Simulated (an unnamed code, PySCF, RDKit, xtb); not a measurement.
# Isomers of ZrNH2I3, a sample narrowed down

Which of a sample of isomers of ZrNH2I3 is the most stable in the gas at 298.15 K, and what are its properties? The sample is small against all isomers, and the most stable one of this formula need not be in it. One structure proposed beforehand is put among the starts (marked given), to see whether the search confirms or beats it.

The funnel: GFN2-xTB relaxations, single points with a density functional, relaxations at PBE0-D4/def2-SVP, harmonic vibrations (at GFN2-xTB), and a last energy at a higher level. All values are calculated.

1 further run of the same task is left out (it didn't finish).

### Step 1. Candidates

Isomers were drawn by moving bonds and hydrogen atoms under normal valences; this is a sample, not all of them. O–O, O–halogen and N–halogen bonds and N–N–N chains are not drawn. That gives 1 candidate.

| label | SMILES | spin |
| --- | --- | --- |
| c310 | [NH2][Zr]([I])([I])[I] | singlet |

Candidates are built by distance geometry, with a force field where one applies, in up to four conformers (letters a to d). 4 more come from a given structure, shaken or with two atoms exchanged.

### Step 2. Cheap relaxation of all starts

All 8 starts are relaxed the same way. One of them, c822 (given structure shaken), in full:

Contents of start.xyz:

```xyz
7
c822
I      2.022272    -2.384389     0.496078
I     -1.361839    -1.599581    -1.501988
I      1.823332     1.277406    -2.399339
N     -0.918368     0.679617     0.611266
Zr     0.528187     0.423178    -0.760025
H     -1.324294     1.669468     0.834562
H      0.009706     1.738980     1.655564
```

Launch:

```console
$ xtb start.xyz --gfn 2 --opt --uhf 2
```

The program printed, shortened:

```text
* xtb version 6.7.1
[...]
          :  # basis functions                  46          :
[...]
          :  # electrons                        32          :
[...]
          :  Hamiltonian                  GFN2-xTB          :
[...]
          :  net charge                          0          :
          :  unpaired electrons                  2          :
[...]
   *** convergence criteria satisfied after 29 iterations ***
[...]
   *** GEOMETRY OPTIMIZATION CONVERGED AFTER 42 ITERATIONS ***
[...]
   *** convergence criteria satisfied after 4 iterations ***
[...]
         ::                     SUMMARY                     ::
         :::::::::::::::::::::::::::::::::::::::::::::::::::::
         :: total energy             -17.081728581046 Eh    ::
         :: gradient norm              0.000176787573 Eh/a0 ::
         :: HOMO-LUMO gap              1.794889339536 eV    ::
         ::.................................................::
         :: SCC energy               -17.135462796165 Eh    ::
         :: -> isotropic ES            0.033363538635 Eh    ::
         :: -> anisotropic ES         -0.008609682386 Eh    ::
         :: -> anisotropic XC         -0.022323043996 Eh    ::
         :: -> dispersion             -0.009412128827 Eh    ::
         :: repulsion energy           0.053734215120 Eh    ::
         :: add. restraining           0.000000000000 Eh    ::
         :: total charge               0.000000000000 e     ::
         :::::::::::::::::::::::::::::::::::::::::::::::::::::
[...]
        17        1.0000           -0.4097825             -11.1508 (HOMO)
        18                         -0.3438216              -9.3559 (LUMO)
[...]
     #   Z          covCN         q      C6AA      α(0)
     1  53          0.842    -0.228   388.779    34.038
     2  53          1.371    -0.048   375.460    33.449
     3  53          0.904    -0.227   388.849    34.041
     4   7          2.046    -0.475    33.454     8.580
     5  40          3.945     1.083   101.430    24.234
     6   1          0.861     0.192     1.149     1.679
     7   1          0.852    -0.298    22.315     7.402
[...]
     #   Z sym  total        # sym  WBO       # sym  WBO       # sym  WBO
 ---------------------------------------------------------------------------
     1  53      1.099 --     5      0.892
     2  53      1.392 --     5      0.652     4      0.625
     3  53      1.080 --     5      0.877     4      0.102
     4   7      2.628 --     6      0.906     5      0.825     2      0.625
                             3      0.102
     5  40      4.005 --     1      0.892     3      0.877     4      0.825
                             7      0.707     2      0.652
     6   1      0.963 --     4      0.906
     7   1      0.865 --     5      0.707
 ---------------------------------------------------------------------------
[...]
molecular dipole:
                 x           y           z       tot (Debye)
 q only:       -0.597       0.323       0.155
   full:       -1.178       2.184       2.261       8.532
molecular quadrupole (traceless):
[...]
          | TOTAL ENERGY              -17.081728581046 Eh   |
          | GRADIENT NORM               0.000176787573 Eh/α |
          | HOMO-LUMO GAP               1.794889339536 eV   |
           -------------------------------------------------
[...]
```

### Step 3. Distinct minima at GFN2-xTB

8 of the 8 relaxations converged; the search merged 5 into others by its test of bonds and energy. 3 distinct structures remain:

| label | start | SMILES after | spin | energy (kcal/mol) |
| --- | --- | --- | --- | --- |
| c310b | drawn | [NH2][Zr]([I])([I])[I] | singlet | 0.0 |
| c482 | altered | [NH2][Zr]([I])([I])[I] | triplet | 62.5 |
| c822 | altered | [NH][ZrH]([I])([I])[I] ‡ | triplet | 72.1 |

‡ marks the bonded skeleton alone, with all bonds drawn single: no Lewis structure was assigned that passes a check against the bond lengths.

GFN2-xTB has no spin polarisation, so it can't rank spin states and is rough for open shells.

### Step 4. Screening with a density functional

A choice of the minima (the low ones first, few conformers of a pattern, up to a cap) and the lowest that fell apart get a single point at r2SCAN-D4/def2-SVP on the tight-binding geometry, and one at HF/STO-3G for comparison. The first, c310b:

Contents of input.yaml:

```yaml
crystal:
  periodic: [false, false, false]
  atoms:
    - symbol: I
      position_ang: [0.255637, 3.405207, 1.399530]
    - symbol: I
      position_ang: [2.167333, 2.543787, -2.492401]
    - symbol: I
      position_ang: [4.528817, 2.283389, 1.268628]
    - symbol: N
      position_ang: [1.621611, -0.286166, 0.273563]
    - symbol: Zr
      position_ang: [2.040569, 1.645579, 0.156041]
    - symbol: H
      position_ang: [1.920170, -0.929332, 1.012068]
    - symbol: H
      position_ang: [1.112584, -0.847795, -0.414803]
basis:
  gaussian:
    orbitals: def2-SVP
hamiltonian:
  xc: r2scan
  dispersion: d4
scf:
  lower_state_search: "off"
output: {orbitals: {seedname: orbitals}}
```

Launch:

```console
$ dft run input.yaml --threads 2 --pin off --max-ram 6090MiB --events-out events.jsonl --progress --plain --runs-dir runs
```

The program printed, shortened:

```text
Warning: RAYON_NUM_THREADS=2 ignored (pool sized by the plan → 2); use --threads N
Functional definition: r2SCAN
  name "r2SCAN"
[...]
1514 factors; their error is unknown
[...]
mean field -27120.46610242 eV, -996.6587463519 hartree, gradient 3.8e-6 eV, S^2 0.000000; 0 other end points of the search recorded, 0 dependent functions left out
reference -27120.46612333 eV, -996.6587471203 hartree; 48, 48 occupied and 85, 85 virtual orbitals, 1514 factors
Total energy: -27120.53996129 eV, -996.6614606150 hartree
Checks for a lower state left out: stability, starts, cluster_reference, orbital_swaps, neighbouring_geometries, increment
```

It took 5.4 s on 2 threads of Arm Neoverse V1, shared host; peak memory 0.2 GiB.

Relative energies in kcal/mol, each column from its lowest structure that stays in one piece:

| label | SMILES | spin | GFN2-xTB | HF/STO-3G | r2SCAN-D4/def2-SVP |
| --- | --- | --- | --- | --- | --- |
| c310b | [NH2][Zr]([I])([I])[I] | singlet | 0.0 | 0.0 | 0.0 |
| c482 | [NH2][Zr]([I])([I])[I] | triplet | 62.5 | – | 72.9 |
| c822 | [NH][ZrH]([I])([I])[I] ‡ | triplet | 72.1 | – | 115.1 |

‡ marks the bonded skeleton alone, with all bonds drawn single: no Lewis structure was assigned that passes a check against the bond lengths.

### Step 5. Relaxing the best candidates

3 candidates are relaxed at PBE0-D4/def2-SVP (chosen among the lowest in one piece, with other spins of them). The first, c310b:

Contents of input.yaml:

```yaml
basis:
  gaussian:
    orbitals: def2-SVP
crystal:
  periodic: [false, false, false]
  atoms:
    - {symbol: I, position_ang: [0.255637, 3.405207, 1.399530]}
    - {symbol: I, position_ang: [2.167333, 2.543787, -2.492401]}
    - {symbol: I, position_ang: [4.528817, 2.283389, 1.268628]}
    - {symbol: "N", position_ang: [1.621611, -0.286166, 0.273563]}
    - {symbol: Zr, position_ang: [2.040569, 1.645579, 0.156041]}
    - {symbol: H, position_ang: [1.920170, -0.929332, 1.012068]}
    - {symbol: H, position_ang: [1.112584, -0.847795, -0.414803]}
hamiltonian:
  xc: pbe0
  dispersion: d4
scf:
  lower_state_search: "off"
relax:
  f_tol: 0.006
```

Launch:

```console
$ dft run input.yaml --threads 2 --pin off --max-ram 6090MiB --events-out events.jsonl --progress --plain --runs-dir runs
```

The program printed, shortened:

```text
Warning: RAYON_NUM_THREADS=2 ignored (pool sized by the plan → 2); use --threads N
[...]
Functional definition: PBE0
  name "PBE0"
[...]
1735 factors; integrals over basis functions are off by at most 2.9e-4 eV
[...]
mean field -27110.01613271 eV, -996.2747170482 hartree, gradient 1.1e-6 eV, S^2 0.000000; 0 other end points of the search recorded, 0 dependent functions left out
[...]
reference -27110.01618014 eV, -996.2747187911 hartree; 48, 48 occupied and 85, 85 virtual orbitals, 1735 factors
relax step   1: F+E_penalty+E_count = -27110.29874082 eV  Δ(F+E_penalty+E_count) = +0.000e0 eV  max|allowed force component| = 1.538e0 eV/Å  Δτ_max = 0.0000 Å  (18 SCF iters, accepted)
[...]
relax step   6: F+E_penalty+E_count = -27110.53645795 eV  Δ(F+E_penalty+E_count) = -2.477e-3 eV  max|allowed force component| = 1.644e-2 eV/Å  Δτ_max = 0.0158 Å  (23 SCF iters, accepted)
[...]
relax step   7: F+E_penalty+E_count = -27110.53647638 eV  Δ(F+E_penalty+E_count) = -1.843e-5 eV  max|allowed force component| = 2.197e-3 eV/Å  Δτ_max = 0.0061 Å  (16 SCF iters, accepted)
Total energy: -27110.53652319 eV, -996.2938410455 hartree
Atom 0 at     0.213568     3.175467     1.418180 Å, force     0.000371    -0.000497    -0.000293 eV/Å
Atom 1 at     2.101279     2.381927    -2.519130 Å, force    -0.000588    -0.000652    -0.001701 eV/Å
Atom 2 at     4.507885     2.115927     1.321054 Å, force     0.000658    -0.001350     0.001084 eV/Å
Atom 3 at     1.666866    -0.160792     0.256736 Å, force    -0.000574    -0.000417    -0.001756 eV/Å
Atom 4 at     2.119462     1.760910     0.108934 Å, force    -0.002197     0.000309     0.001221 eV/Å
Atom 5 at     1.920068    -0.767702     1.035949 Å, force     0.000845     0.000506     0.000270 eV/Å
Atom 6 at     1.117594    -0.691068    -0.419096 Å, force     0.001486     0.002102     0.001176 eV/Å
Dipole moment:    -0.084296    -0.615423    -0.002900 e Å
Checks for a lower state left out: stability, starts, cluster_reference, orbital_swaps, neighbouring_geometries, increment
```

Wall time 51 s (2 threads of Arm Neoverse V1, shared host); peak memory 0.43 GiB.

Energy change by step (eV): 0.0000, -0.2122, -0.2323, -0.2343, -0.2352, -0.2377, -0.2377.

After the run. Bond lengths: I1–Zr5 2.711 Å, I2–Zr5 2.701 Å, I3–Zr5 2.702 Å, N4–Zr5 1.980 Å, N4–H6 1.020 Å, N4–H7 1.020 Å. Angles: I1–Zr5–I2 110.2°, I1–Zr5–I3 109.7°, I1–Zr5–N4 108.0°, I2–Zr5–I3 114.4°, I2–Zr5–N4 107.1°, I3–Zr5–N4 107.2°, Zr5–N4–H6 125.3°, Zr5–N4–H7 125.3°, H6–N4–H7 109.3°.

### Step 6. The relaxed candidates

| label | spin | r2SCAN-D4/def2-SVP (kcal/mol) | PBE0-D4/def2-SVP, relaxed (kcal/mol) | time |
| --- | --- | --- | --- | --- |
| c310b | singlet | 0.0 | 0.0 | 51 s |
| c482 | triplet | 72.9 | 61.1 | 5.1 min |
| c822 | triplet | 115.1 | 102.5 | 6.5 min |

c310b: Bond lengths: I1–Zr5 2.711 Å, I2–Zr5 2.701 Å, I3–Zr5 2.702 Å, N4–Zr5 1.980 Å, N4–H6 1.020 Å, N4–H7 1.020 Å. Angles: I1–Zr5–I2 110.2°, I1–Zr5–I3 109.7°, I1–Zr5–N4 108.0°, I2–Zr5–I3 114.4°, I2–Zr5–N4 107.1°, I3–Zr5–N4 107.2°, Zr5–N4–H6 125.3°, Zr5–N4–H7 125.3°, H6–N4–H7 109.3°.

c482: Bond lengths: I1–Zr5 2.894 Å, I2–Zr5 2.725 Å, I3–Zr5 2.894 Å, N4–Zr5 1.993 Å, N4–H6 1.020 Å, N4–H7 1.019 Å. Angles: I1–Zr5–I2 122.4°, I1–Zr5–I3 67.9°, I1–Zr5–N4 111.6°, I2–Zr5–I3 122.3°, I2–Zr5–N4 113.4°, I3–Zr5–N4 111.8°, Zr5–N4–H6 124.1°, Zr5–N4–H7 127.2°, H6–N4–H7 108.8°.

c822: Bond lengths: I1–Zr5 2.716 Å, I2–Zr5 2.716 Å, I3–Zr5 2.726 Å, N4–Zr5 2.071 Å, N4–H6 1.024 Å, Zr5–H7 1.884 Å. Some angles: I1–Zr5–I2 122.1°, I1–Zr5–I3 108.3°, I1–Zr5–N4 90.7°, I2–Zr5–I3 108.3°, I2–Zr5–N4 90.7°, I3–Zr5–N4 138.2°, I1–Zr5–H7 114.5°, I2–Zr5–H7 114.5°, I3–Zr5–H7 80.8°, N4–Zr5–H7 57.4°.

### Step 7. Harmonic analysis of the finalists

The lowest few go on as finalists. In this search the thermal terms come from GFN2-xTB at its own nearest minimum. The first, c310b:

Contents of start.xyz:

```xyz
7
c310b
I      0.213568     3.175467     1.418180
I      2.101279     2.381927    -2.519130
I      4.507885     2.115927     1.321054
N      1.666866    -0.160792     0.256736
Zr     2.119462     1.760910     0.108934
H      1.920068    -0.767702     1.035949
H      1.117594    -0.691068    -0.419096
```

Launch:

```console
$ xtb start.xyz --gfn 2 --ohess tight
```

The program printed, shortened:

```text
* xtb version 6.7.1
[...]
          :  # basis functions                  46          :
[...]
          :  # electrons                        32          :
[...]
          :  Hamiltonian                  GFN2-xTB          :
[...]
          :  net charge                          0          :
          :  unpaired electrons                  0          :
[...]
   *** convergence criteria satisfied after 16 iterations ***
[...]
   *** GEOMETRY OPTIMIZATION CONVERGED AFTER 14 ITERATIONS ***
[...]
   *** convergence criteria satisfied after 3 iterations ***
[...]
         ::                     SUMMARY                     ::
         :::::::::::::::::::::::::::::::::::::::::::::::::::::
         :: total energy             -17.196595190518 Eh    ::
         :: gradient norm              0.000243803982 Eh/a0 ::
         :: HOMO-LUMO gap              2.043626344089 eV    ::
         ::.................................................::
         :: SCC energy               -17.279647703609 Eh    ::
         :: -> isotropic ES            0.047517931309 Eh    ::
         :: -> anisotropic ES         -0.000351319056 Eh    ::
         :: -> anisotropic XC         -0.016164537213 Eh    ::
         :: -> dispersion             -0.007445177681 Eh    ::
         :: repulsion energy           0.083052513091 Eh    ::
         :: add. restraining           0.000000000000 Eh    ::
         :: total charge              -0.000000000000 e     ::
         :::::::::::::::::::::::::::::::::::::::::::::::::::::
[...]
        16        2.0000           -0.4257817             -11.5861 (HOMO)
        17                         -0.3506796              -9.5425 (LUMO)
[...]
     #   Z          covCN         q      C6AA      α(0)
     1  53          0.798    -0.273   392.110    34.185
     2  53          0.797    -0.272   392.053    34.182
     3  53          0.797    -0.272   392.049    34.182
     4   7          2.468    -0.558    35.266     8.819
     5  40          3.159     1.050   102.041    24.307
     6   1          0.877     0.162     1.319     1.798
     7   1          0.877     0.163     1.316     1.796
[...]
          | TOTAL ENERGY              -17.196595190519 Eh   |
          | TOTAL ENTHALPY            -17.161542675683 Eh   |
          | TOTAL FREE ENERGY         -17.214227773328 Eh   |
          | GRADIENT NORM               0.000243891745 Eh/α |
[...]
```

### Step 8. Thermal terms of the finalists

As xtb prints them, at 298.15 K, with its own treatment of low modes:

| label | SMILES | spin | lowest mode (cm⁻¹) | zero-point (kcal/mol) | G − E (kcal/mol) |
| --- | --- | --- | --- | --- | --- |
| c310b | [NH2][Zr]([I])([I])[I] | singlet | 30 | 15.0 | -11.1 |
| c482 | [NH2][Zr]([I])([I])[I] ‡ | triplet | 25i | 14.5 | -11.1 |
| c822 | [NH][ZrH]([I])([I])[I] ‡ | triplet | 32 | 11.2 | -14.5 |

‡ marks the bonded skeleton alone, with all bonds drawn single: no Lewis structure was assigned that passes a check against the bond lengths.

c482 keeps an imaginary mode, a small one that points to a nearly free motion; the harmonic terms are rough for it.

### Step 9. Last filter: a higher level

Single points at CCSD(T)/def2-SVP + MP2/def2-TZVPP - MP2/def2-SVP on the refined geometries decide the order.

c310b, CCSD(T)/def2-SVP:

Contents of input.yaml:

```yaml
crystal:
  periodic: [false, false, false]
  atoms:
    - {symbol: I, position_ang: [0.213568, 3.175467, 1.418180]}
    - {symbol: I, position_ang: [2.101279, 2.381927, -2.519130]}
    - {symbol: I, position_ang: [4.507885, 2.115927, 1.321054]}
    - {symbol: N, position_ang: [1.666866, -0.160792, 0.256736]}
    - {symbol: Zr, position_ang: [2.119462, 1.760910, 0.108934]}
    - {symbol: H, position_ang: [1.920068, -0.767702, 1.035949]}
    - {symbol: H, position_ang: [1.117594, -0.691068, -0.419096]}
basis:
  gaussian:
    orbitals: def2-SVP
correlation:
  method: ccsd_t
  frozen_orbitals: {I: 4, Zr: 0, "N": 1, H: 0}
```

Launch:

```console
$ dft run input.yaml --threads 2 --pin off --max-ram 6090MiB --events-out events.jsonl --progress --plain --runs-dir runs
```

The program printed, shortened:

```text
Warning: RAYON_NUM_THREADS=2 ignored (pool sized by the plan → 2); use --threads N
Functional definition: HF
  name "HF"
[...]
1579 factors; integrals over basis functions are off by at most 9.1e-4 eV
[...]
mean field -27002.27257822 eV, -992.3152144518 hartree, gradient 2.5e-6 eV, S^2 0.000000; 0 other end points of the search recorded, 0 dependent functions left out
13 core orbitals not correlated: weight in the atoms' cores, before any rotation towards them, 1.000 or more for the frozen orbitals, at most 0.000 for the correlated occupied ones
reference -27002.27257822 eV, -992.3152144518 hartree; 35, 35 occupied and 85, 85 virtual orbitals, 1579 factors
second order -21.28021531 eV of doubles, -0.00000000 eV of singles
cycle   1  -20.91016299 eV  change    3.7e-1 eV  update   1.9e-1
[...]
cycle  10  -21.68472734 eV  change   -2.5e-6 eV  update   4.2e-5
perturbative correction -0.83760383 eV, -0.0307813731 hartree
Total energy: -27024.79490939 eV, -993.1428948562 hartree
```

Wall time 2.3 min (2 threads of Arm Neoverse V1, shared host); peak memory 1.3 GiB.

### Step 10. c310b at MP2/def2-TZVPP

Changes to input.yaml since step 9:

```diff
@@ -11,6 +11,3 @@
 basis:
-  gaussian:
-    orbitals: def2-SVP
-correlation:
-  method: ccsd_t
-  frozen_orbitals: {I: 4, Zr: 0, "N": 1, H: 0}
+  gaussian: {orbitals: def2-TZVPP}
+correlation: {method: mp2, frozen_orbitals: {I: 4, Zr: 0, "N": 1, H: 0}}
```

Launch:

```console
$ dft run input.yaml --threads 2 --pin off --max-ram 6090MiB --events-out events.jsonl --progress --plain --runs-dir runs
```

The program printed:

```text
Warning: RAYON_NUM_THREADS=2 ignored (pool sized by the plan → 2); use --threads N
[... 2 set-up lines as earlier in the session ...]
  exchange = exact_x
  correlation = 0
2158 factors; integrals over basis functions are off by at most 1.1e-3 eV
mean field evaluation 1: about -27000.4231 eV, gradient 4.5e1 eV
mean field evaluation 2: about -27000.5063 eV, gradient 4.5e1 eV
mean field evaluation 4: about -27005.1900 eV, gradient 6.3e0 eV
mean field evaluation 8: about -27005.2948 eV, gradient 5.6e-1 eV
mean field evaluation 16: about -27005.2964 eV, gradient 2.7e-6 eV
mean field -27005.29637355 eV, -992.4263368806 hartree, gradient 2.7e-6 eV, S^2 0.000000; 0 other end points of the search recorded, 0 dependent functions left out
13 core orbitals not correlated: weight in the atoms' cores, before any rotation towards them, 1.000 or more for the frozen orbitals, at most 0.000 for the correlated occupied ones
reference -27005.29637355 eV, -992.4263368806 hartree; 35, 35 occupied and 217, 217 virtual orbitals, 2158 factors
second order -56.10156752 eV of doubles, -0.00000000 eV of singles
Total energy: -27061.39794107 eV, -994.4880314600 hartree
```

Wall time 21 s (2 threads of Arm Neoverse V1, shared host); peak memory 0.96 GiB.

### Step 11. c482 at CCSD(T)/def2-SVP

Contents of input.yaml:

```yaml
crystal:
  periodic: [false, false, false]
  atoms:
    - {symbol: I, position_ang: [2.348495, -1.739852, 0.210492]}
    - {symbol: I, position_ang: [-2.243036, -1.803611, -1.571898]}
    - {symbol: I, position_ang: [2.013445, 0.638664, -1.949908]}
    - {symbol: N, position_ang: [-0.749034, 0.769663, 1.046795]}
    - {symbol: Zr, position_ang: [-0.173932, -0.464200, -0.409009]}
    - {symbol: H, position_ang: [-1.718559, 0.898947, 1.336351]}
    - {symbol: H, position_ang: [-0.153518, 1.367726, 1.618369]}
basis:
  gaussian:
    orbitals: def2-SVP
correlation:
  method: ccsd_t
  frozen_orbitals: {I: 4, Zr: 0, "N": 1, H: 0}
scf:
  omitted_lower_state_checks: [cluster_reference]
magnetization:
  spin_polarized: true
  initial_magnetization: 2
```

Launch:

```console
$ dft run input.yaml --threads 2 --pin off --max-ram 6090MiB --events-out events.jsonl --progress --plain --runs-dir runs
```

The program printed, shortened:

```text
Warning: RAYON_NUM_THREADS=2 ignored (pool sized by the plan → 2); use --threads N
[... 2 set-up lines as earlier in the session ...]
[...]
1580 factors; integrals over basis functions are off by at most 9.3e-4 eV
[...]
mean field -27000.10037328 eV, -992.2353873926 hartree, gradient 2.5e-6 eV, S^2 2.022166; 10 other end points of the search recorded, 0 dependent functions left out
13 core orbitals not correlated: weight in the atoms' cores, before any rotation towards them, 1.000 or more for the frozen orbitals, at most 0.000 for the correlated occupied ones
reference -27000.10037328 eV, -992.2353873926 hartree; 36, 34 occupied and 84, 86 virtual orbitals, 1580 factors
second order -20.28377715 eV of doubles, -0.00000000 eV of singles
cycle   1  -20.43378322 eV  change   -1.5e-1 eV  update   1.5e-1
[...]
cycle  13  -21.09313517 eV  change   -2.6e-5 eV  update   8.7e-5
perturbative correction -0.70020778 eV, -0.0257321614 hartree
Total energy: -27021.89371623 eV, -993.0362779742 hartree
Checks for a lower state left out: cluster_reference
```

It took 11 min on 2 threads of Arm Neoverse V1, shared host; peak memory 3.7 GiB.

[end of part 1 of 2]
